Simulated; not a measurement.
Working through a rigid scan of one bond length of H₄NSn, SMILES [NH2][SnH2]

Computed with an electronic-structure code through its Python package.

Typed at the interpreter:
```pycon
>>> import warnings
>>> import dft as az
>>> from ase import Atoms
>>> import numpy as np
>>> warnings.simplefilter("ignore", az.DeckWarning)
>>> atoms = Atoms(["N", "Sn", "H", "H", "H", "H"], positions=[
...     (-0.2893, -1.1275, 0.0793),
...     (0.4214, 0.8255, -0.0441),
...     (0.0952, -1.634, -0.7),
...     (0.0591, -1.4714, 0.9733),
...     (0.0009, 1.5292, -1.6042),
...     (-0.2452, 1.8141, 1.2496),
... ])
>>> h4nsn = az.Crystal.molecule_from_ase(atoms)
>>> symbols = [site.symbol for site in h4nsn.cartesian_sites]
>>> start = np.array([site.position_ang for site in h4nsn.cartesian_sites])
>>> axis = (start[3] - start[0]) / np.linalg.norm(start[3] - start[0])
>>> moving = [3]
>>> lengths, energies = [0.87, 0.94, 1.02, 1.12, 1.27, 1.53, 1.83, 2.24], []
>>> for length in lengths:
...     xyz = start.copy()
...     xyz[moving] += (length - np.linalg.norm(start[3] - start[0])) * axis
...     point = az.Crystal.molecule()
...     for symbol, place in zip(symbols, xyz):
...         point = point.atom(symbol, place.tolist())
...     base = (
...         point.calculation()
...         .basis(gaussian="def2-TZVP")
...         .functional("hf")
...         .spin("collinear", total=1)
...     )
...     r = base.run().report
...     energies.append(r["free_energy_ev"])
...     print(f"r = {length:6.3f} A  E = {energies[-1]:.5f} eV  <S^2> = {abs(r['mean_field']['state']['spin_squared']):.3f}")
...
r =  0.870 A  E = -7349.57583 eV  <S^2> = 0.759
r =  0.940 A  E = -7350.02536 eV  <S^2> = 0.760
r =  1.020 A  E = -7350.11617 eV  <S^2> = 0.760
r =  1.120 A  E = -7349.85009 eV  <S^2> = 0.760
r =  1.270 A  E = -7349.06344 eV  <S^2> = 0.761
r =  1.530 A  E = -7347.50956 eV  <S^2> = 1.013
r =  1.830 A  E = -7346.75943 eV  <S^2> = 1.510
r =  2.240 A  E = -7346.62970 eV  <S^2> = 1.651
>>> print("energy above the lowest point (eV):", [round(e - min(energies), 3) for e in energies])
energy above the lowest point (eV): [0.54, 0.091, 0.0, 0.266, 1.053, 2.607, 3.357, 3.486]
```

Total energies depend on the basis set; only differences at equal settings carry meaning. The rest of the molecule is held rigid at a force-field or estimated start geometry, and the basis set is modest; single-reference methods fail as a bond breaks. def2 sets replace the cores of elements past krypton by effective core potentials. The run takes the species as open-shell (spin multiplicity 2), which needn't be its ground state. The expectation value of S² is noticeably off S(S+1) in at least one run, so that state is spin-contaminated. Hartree-Fock leaves correlation out, so bond, atomisation and ionisation energies come out well too low. Spin-orbit coupling of the heavy open-shell atom is left out. Run time: 32 s on 1 thread of Arm Neoverse V2, on a shared host, peak memory 0.32 GiB.
